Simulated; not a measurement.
**CsAu: properties of a relaxed candidate**

Aim: for this structure of CsAu, see how the gap depends on the functional.

Program: an electronic-structure code. Level of theory: DFT PBE, scalar-relativistic, plane waves, PAW, unless a step names another level. These are calculated values, not measurements.

## Step 1: The structure to begin with

It takes space group Pm-3m (No. 221, cubic). The conventional cell has a = 4.373 Å, b = 4.373 Å, c = 4.373 Å, α = 90.00°, β = 90.00°, γ = 90.00°. Cs (site symmetry m-3m) is surrounded by 8 Au at 3.79 Å. Au (site symmetry m-3m) has 8 Cs at 3.79 Å as nearest neighbours.

Structure file:

```
CELL_PARAMETERS angstrom
4.37305 0.00000 0.00000
0.00000 4.37305 0.00000
0.00000 0.00000 4.37305
ATOMIC_POSITIONS crystal
Cs 0.50000 0.50000 0.50000
Au 0.00000 0.00000 0.00000
```

The cell was relaxed beforehand at this level, from a distorted copy of a database structure. At a tolerance of 0.02 Å it has space group Pm-3m (No. 221); it has 41.81 Å³/atom, an uncorrected energy of -0.32 eV/atom over the elements and, on its mesh, gap 1.08 eV.

## Step 2: Level of theory: r2SCAN

The input, input.yaml:

```yaml
crystal:
  lattice:
    - [4.3730489096, 0.0, 0.0]
    - [0.0, 4.3730489096, 0.0]
    - [0.0, 0.0, 4.3730489096]
  atoms:
    - { symbol: Cs, position: [0.5, 0.5, 0.5] }
    - { symbol: Au, position: [0.0, 0.0, 0.0] }
basis:
  ecutwfc: 500
kpoints:
  mp_grid: { grid: [6, 6, 6] }
  band_path:
    path:
      - [[0.0, 0.0, 0.0], [0.0, 0.5, 0.0], [0.5, 0.5, 0.0], [0.0, 0.0, 0.0], [0.5, 0.5, 0.5], [0.0, 0.5, 0.0]]
      - [[0.5, 0.5, 0.5], [0.5, 0.5, 0.0]]
    npoints: 14
hamiltonian:
  xc: r2scan
scf:
  occupations: { method: gaussian, width: 0.02 }
  n_extra_bands: 6
output:
  forces: true
  stress: true
  eigenvalues: true
  populations: true
  dos: { projected: true, de: 0.02, nscf_kmesh: { grid: [9, 9, 9] } }
  bader: true
```

Started as:

```bash
dft run input.yaml --threads 1 --pin off --max-ram 2048MiB --backend cpu --events-out ev --progress --plain --runs-dir out
```

The program printed:

```text
Warning: RAYON_NUM_THREADS=1 ignored (pool sized by the plan → 1); use --threads N
scf.n_extra_bands = 6 over 14 filled bands (N_el = 28.0): the run solves 20 bands
Engine: dft, x86_64-unknown-linux-gnu
Pseudopotentials: kind: paw
Pseudopotential: Cs, paw, valence charge 9, recommended cutoff 500 eV (meta_gga), Cs.paw
Pseudopotential: Au, paw, valence charge 19, recommended cutoff 500 eV (meta_gga), Au.paw
Functional definition: r2SCAN
  parameter k0 = 0.174
  parameter k1 = 0.065
  parameter a1 = 4.9479
  exchange = r2scan_x(k0 = k0, k1 = k1, a1 = a1)
  correlation = r2scan_c
Crystal: 2 atoms, lattice volume = 83.628 Å³
Basis set: ecut = 500 eV, 2103 PW (Γ), exchange–correlation on 128×128×128 points (64 copies of the dense FFT grid, shifted against one another)
Bands: 20, of which v1, the nominal top of the filled ones, is band 14 counted from 1 (13 counted from 0)
Symmetry: 48 space group operations
Space group: Pm-3m (ITA 221), of the structure as read, at distance tolerance 4.4e-5 Å
k-points: 20 of 216
Non-local potential: Cs, projectors of the file, l = 0: 3, l = 1: 2, l = 2: 2, l = 3: 2
Non-local potential: Au, projectors of the file, l = 0: 3, l = 1: 2, l = 2: 2, l = 3: 1
PAW form: soft (Blöchl's): semilocal exchange-correlation on the pseudo side does not see the compensation charge
PAW frozen core: Cs, regenerated for the run's functional (the file was generated under x = pbe(κ = 0.804, μ = 0.2195149727645171), c = pbe(β = 0.06672455060314922))
PAW frozen core: Au, regenerated for the run's functional (the file was generated under x = pbe(κ = 0.804, μ = 0.2195149727645171), c = pbe(β = 0.06672455060314922))
PAW one-centre angular grid: Cs, 302 points (default); XC on 160 Gauss nodes
PAW one-centre angular grid: Au, 590 points (default); XC on 160 Gauss nodes
Initial density: superposition of atomic densities (neutral atoms: chi_scale 0, normalization atom), corrected by the library's trained network
Initial wavefunctions: pseudopotential atomic-orbital guess
Functional: x = r2scan, c = r2scan; τ floored in thin density (d = 2e-4 eV/Å³)
SCF iter   1: F=—  HF=-18850.133778 eV  |F-HF|=—  |Δ(HF+E_count)|=         —  Δρ=7.33e-3  dr2=7.06e-2  dr2_τ=2.28e-2  ethr=1.77e-3  ⟨swp⟩=6.8  Hψ=2193  notcnv=0
preconditioner: auto → Resta (q_TF=auto, 2.273 Å⁻¹)  ε∞=4.1  [insulator: Δε(μ)=1.500 eV  Ē_g=9.790 eV  σ=0.020 eV  W_gap=1.00  n_scr=18 (ndim 8)  ℏωp=17.2 eV  f_vac=0.006  D(μ)=0.00/eV (n_scr^D=0)  ε∞_Penn≈4.1]
SCF iter   2: F=—  HF=-18850.136906 eV  |F-HF|=—  |Δ(HF+E_count)|=   3.13e-3  Δρ=2.19e-3  dr2=3.95e-3  dr2_τ=2.32e-3  ethr=2.52e-4  ⟨swp⟩=2.1  Hψ=762  notcnv=0  defer=33
SCF iter   3: F=—  HF=-18850.136585 eV  |F-HF|=—  |Δ(HF+E_count)|=   3.22e-4  Δρ=9.98e-4  dr2=8.07e-4  dr2_τ=8.15e-5  ethr=1.41e-5  ⟨swp⟩=2.1  Hψ=612  notcnv=0  defer=33
SCF iter   4: F=—  HF=-18850.136484 eV  |F-HF|=—  |Δ(HF+E_count)|=   1.01e-4  Δρ=1.84e-4  dr2=3.14e-5  dr2_τ=2.42e-6  ethr=2.88e-6  ⟨swp⟩=2.0  Hψ=720  notcnv=0  defer=33
SCF iter   5: F=—  HF=-18850.136479 eV  |F-HF|=—  |Δ(HF+E_count)|=   5.12e-6  Δρ=4.69e-5  dr2=1.95e-6  dr2_τ=1.74e-7  ethr=1.12e-7  ⟨swp⟩=2.2  Hψ=566  notcnv=0  defer=33
SCF iter   6: F=-18850.136480 eV  HF=-18850.136480 eV  |F-HF|=2.79e-8  |Δ(HF+E_count)|=   9.19e-7  Δρ=7.83e-6  dr2=5.70e-8  dr2_τ=7.97e-9  ethr=3.57e-10  ⟨swp⟩=9.5  Hψ=2218  notcnv=0
SCF 1 converged in 6 iterations: F = -18850.136480 eV  dr2 = 5.70e-8
NSCF: frozen V_eff on 86 k-points
NSCF: frozen V_eff on 35 k-points
SCF converged after 6 iterations
Free energy (F): -18850.136480 eV
Harris-Foulkes:  -18850.136480 eV  (|F-HF|=2.79e-8)
Internal energy: -18850.136480 eV  (E = F + TS)
E sigma→0 (E₀):  -18850.136480 eV
Fermi energy:    6.727842 eV
--- Per-component energies (eV) ---
  E_band       = -499.452661
  E_kinetic    = 751.204755
  E_local      = -3425.740241  (includes V_loc(G=0)·N_el)
  E_nonlocal   = 103.757890
  E_hartree    = 1443.009500
  E_xc         = -380.822407
  E_vxc        = -446.298622  (∫ρ·V_xc dr)
  E_paw        = -14825.136546  (= ΣΔE_a)
  E_vpaw       = -397.352613  (= ΣTr[D̂ρ^β])
  E_aug_tail   = 0.000720  (compensation charges beyond the density's cutoff)
  E_vtau       = 28.945326  (kinetic-family band-sum trace: ∫τ·v_τ [+ j·A + Jᵃ·Aᵃ] dr)
  E_ewald      = -2516.283706
  E_core_change = -0.126444  (= ΣΔE_core)
  E_smearing   = -0.000000  (= −TS)
  E_closure    = -0.000000  (closes the sum)
  Σ components = -18850.136480   (vs F -18850.136480, Δ=0.00e0)
--- Forces (eV/Å), atoms counted from 1 ---
  atom   1  Cs     0.00000000     0.00000000     0.00000000
  atom   2  Au    -0.00000000     0.00000000     0.00000000
  max |Σ_I F_I| component: 4.73e-30 eV/Å
--- Stress (GPa, compression-positive) ---
       -0.797386      -0.000000       0.000000
       -0.000000      -0.797386       0.000000
        0.000000       0.000000      -0.797386
  P = ⅓ Tr σ = -0.7974 GPa (-7.974 kbar)
--- Band table (eV; the first three rows and the last of 20) ---
  k-point 0: bands = ["-99.3765", "-50.2464", "-50.2464", "-50.2464", "-16.1658", "-2.4136", "-2.4136", "-2.4136", "3.2683", "3.6693", "3.6693", "4.0105", "4.0105", "4.0105", "10.4047", "10.4047", "12.6860", "12.6860", "12.6860", "14.4713"]
  k-point 1: bands = ["-99.3765", "-50.2465", "-50.2464", "-50.2464", "-16.1557", "-2.5916", "-2.4036", "-2.4036", "3.5888", "3.6879", "3.7659", "4.0098", "4.0098", "4.0168", "10.0314", "10.4142", "12.0151", "12.0151", "12.1602", "14.4440"]
  k-point 2: bands = ["-99.3765", "-50.2467", "-50.2464", "-50.2464", "-16.1354", "-2.9130", "-2.3833", "-2.3833", "3.7256", "3.8882", "4.0102", "4.0102", "4.0294", "4.4507", "8.4457", "10.4350", "11.1947", "11.1947", "13.3637", "14.3892"]
  k-point 19: bands = ["-99.3765", "-50.2467", "-50.2467", "-50.2467", "-16.0514", "-2.8333", "-2.8333", "-2.8333", "3.9954", "3.9954", "3.9954", "4.2112", "4.2112", "6.0254", "8.0808", "8.0808", "8.0808", "15.1766", "15.1766", "15.1766"]
--- Löwdin populations: 2 sites ---
  site symbol       q [e]
     0     Cs      8.3128
     1     Au     19.6158
  spilling = 0.002551 (of n_electrons = 28.000000)
--- Bader charges: 2 sites ---
  site symbol  charge [e]  shift [e]
     0     Cs      0.7814     0.0000
     1     Au     -0.7814     0.0000
  estimated error of the sums over rays = 9.3e-5 e
```

Run time: 10 s. Hardware: 1 thread of AMD EPYC 9R45 (Zen 5), shared host; peak memory 0.52 GiB.

Site by site:

```
atom  Löwdin electrons  Bader charge (e)  Bader volume (Å³)
 Cs1              8.31             +0.78               38.1
 Au2             19.62             -0.78               45.5
```

bands.tsv at the labelled points (eV, zero at the valence-band top; the bands nearest the gap):

```
point  band 11  band 12  band 13  band 14  band 15  band 16  band 17  band 18
    Γ    -2.36    -2.02    -2.02    -2.02     4.38     4.38     6.66     6.66
    X    -2.02    -2.02    -1.99    -0.92     1.40     4.42     4.85     4.85
    M    -2.15    -2.15    -1.82    -1.05     3.76     3.76     4.79     7.04
    Γ    -2.36    -2.02    -2.02    -2.02     4.38     4.38     6.66     6.66
    R    -2.03    -1.81    -1.81     0.00     2.05     2.05     2.05     9.15
    X    -2.02    -2.02    -1.99    -0.92     1.40     4.42     4.85     4.85
    R    -2.03    -1.81    -1.81     0.00     2.05     2.05     2.05     9.15
    M    -2.15    -2.15    -1.82    -1.05     3.76     3.76     4.79     7.04
```

Highest filled and lowest empty level along the path:

```
distance (1/Å)  highest filled (eV)  lowest empty (eV)
          0.00                -2.02               4.38
          0.21                -2.01               4.15
          0.41                -1.84               2.90
          0.62                -1.08               1.64
          0.82                -0.93               1.49
          1.03                -1.02               2.12
          1.23                -1.06               3.07
          1.44                -1.05               3.76
          1.73                -1.14               3.00
          2.02                -1.74               3.45
          2.31                -2.01               4.36
          2.63                -2.00               4.37
          2.99                -1.57               4.01
          3.34                -0.82               2.71
          3.70                 0.00               2.05
          3.99                -0.64               2.46
          4.28                -0.99               2.48
          4.57                -0.94               1.58
          4.76                -0.04               2.07
          4.97                -0.56               2.43
          5.17                -0.92               3.13
          5.38                -1.04               3.72
```

States per cell in windows of 1 eV, from dos.tsv and pdos.tsv (zero at the valence-band top):

```csv
from,to,total,Cs 6s,Au 6s,Au 5d
-8,-7,0.00,0.00,0.00,0.00
-7,-6,0.00,0.00,0.00,0.00
-6,-5,0.00,0.00,0.00,0.00
-5,-4,0.00,0.00,0.00,0.00
-4,-3,0.00,0.00,0.00,0.00
-3,-2,7.73,0.10,0.22,7.34
-2,-1,3.77,0.16,0.97,2.55
-1,0,0.50,0.01,0.43,0.04
0,1,0.00,0.00,0.00,0.00
1,2,0.09,0.07,0.01,0.00
2,3,1.46,0.67,0.07,0.01
3,4,1.53,0.23,0.07,0.01
4,5,1.65,0.08,0.02,0.01
5,6,2.74,0.08,0.02,0.00
6,7,1.10,0.03,0.01,0.00
```

Below -8 eV lie 16 or so more states.

## Step 3: Band edges anywhere in the zone (r2SCAN)

The input, input.yaml:

```yaml
crystal:
  lattice:
    - [4.3730489096, 0.0, 0.0]
    - [0.0, 4.3730489096, 0.0]
    - [0.0, 0.0, 4.3730489096]
  atoms:
    - { symbol: Cs, position: [0.5, 0.5, 0.5] }
    - { symbol: Au, position: [0.0, 0.0, 0.0] }
basis:
  ecutwfc: 500
kpoints:
  mp_grid: { grid: [6, 6, 6] }
  band_path: { path: [VBM, CBM], npoints: 2 }
hamiltonian:
  xc: r2scan
scf:
  occupations: { method: gaussian, width: 0.02 }
output:
  forces: false
  stress: false
  eigenvalues: true
checkpoint:
  read: start.run
  write: ck
  compress: false
  write_wavefunctions: false
  write_every: 100000
```

Started as:

```bash
dft run input.yaml --threads 1 --pin off --max-ram 2048MiB --backend cpu --events-out ev --progress --plain --runs-dir out
```

The program printed, shortened:

```text
Warning: RAYON_NUM_THREADS=1 ignored (pool sized by the plan → 1); use --threads N
[...]
[... 4 set-up lines as earlier in the session ...]
[...]
Crystal: 2 atoms, lattice volume = 83.628 Å³
Basis set: ecut = 500 eV, 2103 PW (Γ), exchange–correlation on 128×128×128 points (64 copies of the dense FFT grid, shifted against one another)
Bands: 18, of which v1, the nominal top of the filled ones, is band 14 counted from 1 (13 counted from 0)
[... 2 set-up lines as earlier in the session ...]
k-points: 20 of 216
[...]
SCF iter   1: F=—  HF=-18850.136480 eV  |F-HF|=—  |Δ(HF+E_count)|=         —  Δρ=7.28e-6  dr2=4.33e-8  dr2_τ=5.98e-9  ethr=2.83e-7  ⟨swp⟩=3.1  Hψ=2874  notcnv=0
[...]
SCF iter   2: F=-18850.136480 eV  HF=-18850.136480 eV  |F-HF|=1.48e-8  |Δ(HF+E_count)|=   2.39e-8  Δρ=4.81e-6  dr2=2.18e-8  dr2_τ=1.56e-9  ethr=1.55e-10  ⟨swp⟩=5.2  Hψ=1296  notcnv=0
[...]
NSCF: frozen V_eff on 20 k-points
NSCF: frozen V_eff on 20 k-points
NSCF: frozen V_eff on 17 k-points
NSCF: frozen V_eff on 8 k-points
NSCF: frozen V_eff on 8 k-points
NSCF: frozen V_eff on 8 k-points
NSCF: frozen V_eff on 8 k-points
NSCF: frozen V_eff on 8 k-points
NSCF: frozen V_eff on 3 k-points
SCF converged after 2 iterations
Free energy (F): -18850.136480 eV
[...]
E sigma→0 (E₀):  -18850.136480 eV
Fermi energy:    6.727813 eV
[...]
--- Band table (eV; the first three rows and the last of 20) ---
  k-point 0: bands = ["-99.3767", "-50.2466", "-50.2466", "-50.2466", "-16.1658", "-2.4136", "-2.4136", "-2.4136", "3.2683", "3.6692", "3.6692", "4.0104", "4.0104", "4.0104", "10.4047", "10.4047", "12.6859", "12.6859"]
[...]
```

It took 2.6 s on 1 thread of AMD EPYC 9R45 (Zen 5), shared host; peak memory 0.47 GiB.

start.run is the saved state of the run that this one goes on from.

## Step 4: Levels beside the edges (r2SCAN)

The input, input.yaml:

```yaml
crystal:
  lattice:
    - [4.3730489096, 0.0, 0.0]
    - [0.0, 4.3730489096, 0.0]
    - [0.0, 0.0, 4.3730489096]
  atoms:
    - { symbol: Cs, position: [0.5, 0.5, 0.5] }
    - { symbol: Au, position: [0.0, 0.0, 0.0] }
basis:
  ecutwfc: 500
kpoints:
  mp_grid: { grid: [6, 6, 6] }
hamiltonian:
  xc: r2scan
scf:
  occupations: { method: gaussian, width: 0.02 }
output:
  forces: false
  stress: false
  eigenvalues: true
  eigenstates:
    kpoints:
      - [0.5, 0.5, 0.5]
      - [0.513919847, 0.5, 0.5]
      - [0.486080153, 0.5, 0.5]
      - [0.5, 0.513919847, 0.5]
      - [0.5, 0.486080153, 0.5]
      - [0.5, 0.5, 0.513919847]
      - [0.5, 0.5, 0.486080153]
      - [0.509842818, 0.509842818, 0.5]
      - [0.490157182, 0.490157182, 0.5]
      - [0.509842818, 0.5, 0.509842818]
      - [0.490157182, 0.5, 0.490157182]
      - [0.5, 0.509842818, 0.509842818]
      - [0.5, 0.490157182, 0.490157182]
      - [0.508036627, 0.508036627, 0.508036627]
      - [0.491963373, 0.491963373, 0.491963373]
      - [0.0, 0.0, 0.5]
      - [0.013919847, 0.0, 0.5]
      - [-0.013919847, 0.0, 0.5]
      - [0.0, 0.013919847, 0.5]
      - [0.0, -0.013919847, 0.5]
      - [0.0, 0.0, 0.513919847]
      - [0.0, 0.0, 0.486080153]
      - [0.009842818, 0.009842818, 0.5]
      - [-0.009842818, -0.009842818, 0.5]
      - [0.009842818, 0.0, 0.509842818]
      - [-0.009842818, 0.0, 0.490157182]
      - [0.0, 0.009842818, 0.509842818]
      - [0.0, -0.009842818, 0.490157182]
      - [0.008036627, 0.008036627, 0.508036627]
      - [-0.008036627, -0.008036627, 0.491963373]
    e_range: [-2.905125, 2.905125]
checkpoint:
  read: start.run
  write: ck
  compress: false
  write_wavefunctions: false
  write_every: 100000
```

Started as:

```bash
dft run input.yaml --threads 1 --pin off --max-ram 2048MiB --backend cpu --events-out ev --progress --plain --runs-dir out
```

The program printed, shortened:

```text
[...]
NSCF: frozen V_eff on 30 k-points
SCF converged after 2 iterations
Free energy (F): -18850.136480 eV
[...]
E sigma→0 (E₀):  -18850.136480 eV
Fermi energy:    6.727813 eV
[...]
--- Band table (eV; the first three rows and the last of 20) ---
  k-point 0: bands = ["-99.3767", "-50.2466", "-50.2466", "-50.2466", "-16.1658", "-2.4136", "-2.4136", "-2.4136", "3.2683", "3.6692", "3.6692", "4.0104", "4.0104", "4.0104", "10.4047", "10.4047", "12.6859", "12.6859"]
[...]
```

Wall time 1.9 s (1 thread of AMD EPYC 9R45 (Zen 5), shared host); peak memory 0.47 GiB.

The search puts the valence top at k = (0.500, 0.500, 0.500) and the conduction bottom at (0.000, 0.000, 0.500), 1.41 eV apart.

Effective masses from the curvature, by central differences over 0.02 1/Å, in electron masses along Cartesian directions (n/a: flat, of the wrong sign, or not an extremum):

| carrier | band | x | y | z | [110] | [101] | [011] | [111] |
| --- | --- | --- | --- | --- | --- | --- | --- | --- |
| hole | 14 | 0.25 | 0.25 | 0.25 | 0.25 | 0.25 | 0.25 | 0.25 |
| electron | 15 | 0.45 | 0.45 | 0.16 | 0.45 | 0.24 | 0.24 | 0.28 |

Spin-orbit coupling is left out. 

(Continued in part 2 of 2.)
